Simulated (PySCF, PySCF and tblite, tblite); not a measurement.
# C4H11Si+: a path driven as a shift of bonds, and NMR exchange

The task here is to estimate one member of a computed series from the others.

Programs: PySCF 2.14.0 with density-fitted response routines of our own, and tblite 0.8.0. All values are computed, except where a source is named. Atoms count from 0 throughout.

### The molecule as given

16 atoms, charge 1, multiplicity 1; geometry from: force field or distance geometry start.

Bonds of the start (Å): C0–C1 1.49, C0–H5 1.09, C0–H6 1.10, C0–H7 1.09, C1–C2 1.50, C1–C3 1.51, C2–H10 1.09, C2–H8 1.10, C2–H9 1.09, C3–H11 1.09, C3–H12 1.08, C3–Si4 1.88, Si4–H13 1.48, Si4–H14 1.49, Si4–H15 1.48.

Set-up of the first run:

What the job is given:

```
{"job": {"xc": "GFN2-xTB", "basis": "xTB", "kind": "relax"}, "charge": 1, "multiplicity": 1}
C     -1.442800    -0.924400    -0.648100
C     -0.685700     0.258500    -0.148000
C     -1.115200     0.905100     1.133600
C      0.682500     0.564600    -0.710000
Si     2.124100    -0.400500     0.025000
H     -1.194800    -1.823600    -0.087800
H     -2.527200    -0.748000    -0.551500
H     -1.237000    -1.094900    -1.702400
H     -2.209400     1.000300     1.157500
H     -0.708700     1.914000     1.225600
H     -0.809800     0.318200     1.994300
H      0.880400     1.624900    -0.576600
H      0.657100     0.387500    -1.774400
H      2.252900    -0.139300     1.473600
H      3.387400     0.024400    -0.640100
H      1.938600    -1.857800    -0.182300
```

Started as:

```bash
> OMP_NUM_THREADS=1 python ens_run.py task.json out
```

The driver reads the study from task.json and runs its stages one after another.

Steps of the session up to this table: GFN2-xTB relaxation, start minimum; Relaxed scan, to the middle; Relaxed scan, from the middle, back; Relaxed scan, from the middle, on; Nudged elastic band, leg 1; Saddle search, leg 1; DFT refinement, start: B3LYP-D3(BJ)/def2-SVP; DFT refinement, end: B3LYP-D3(BJ)/def2-SVP; Shieldings, start: PBE0/pcSseg-1; Shieldings, saddle of leg 1: PBE0/pcSseg-1; Shieldings, end: PBE0/pcSseg-1; Barriers, rates and exchange; Shieldings, start: PBE0/cc-pVDZ; Single-point energy, saddle of leg 1: PBE0/cc-pVDZ; Shieldings, end: PBE0/cc-pVDZ; Second level: PBE0/cc-pVDZ + D3(BJ).

One table of the session follows, with a row left open; its other results are not shown here.

It belongs to the step «Second level: PBE0/cc-pVDZ + D3(BJ)». Barriers by level (kcal/mol; entropies in cal/(mol K)). Zero-point and thermal terms come from xTB in every row. ΔG‡ leaves symmetry out; the rate counts one path; effective ΔG‡, where given, is the barrier that would give that rate by Eyring's equation alone:

| level | ΔE‡ | with zero-point | ΔH‡ | ΔG‡ (298 K) | ΔE of reaction |
| --- | --- | --- | --- | --- | --- |
| GFN2-xTB | 51.39 | 49.86 | 49.31 | 50.55 | 13.00 |
| B3LYP-D3(BJ)/def2-SVP | 47.94 | 46.41 | 45.86 | 47.10 | 11.84 |
| PBE0/pcSseg-1 + D3(BJ) | 48.05 | 46.52 | 45.97 | 47.21 | 12.22 |
| PBE0/cc-pVDZ + D3(BJ) | ? | ? | ? | ? | ? |

**Question.** Estimate the row for PBE0/cc-pVDZ + D3(BJ).

**Answer.** ΔE‡: 48.88; with zero-point: 47.35; ΔH‡: 46.80; ΔG‡ (298 K): 48.04; ΔE of reaction: 11.70. In the column «ΔE‡» it lies between PBE0/pcSseg-1 + D3(BJ) (48.05) and GFN2-xTB (51.39).

Time and hardware: 18 timed runs behind this (inputs of 16 atoms), on one thread of Arm Neoverse V2. For example: PBE0/cc-pVDZ NMR shielding in PySCF (2 runs), 8.5 to 8.6 s each; PBE0/pcSseg-1 NMR shielding in PySCF (3 runs), 9.7 to 10 s each. The times give a sense of scale, and aren't a controlled comparison. The hosts were shared, so the times are rough.
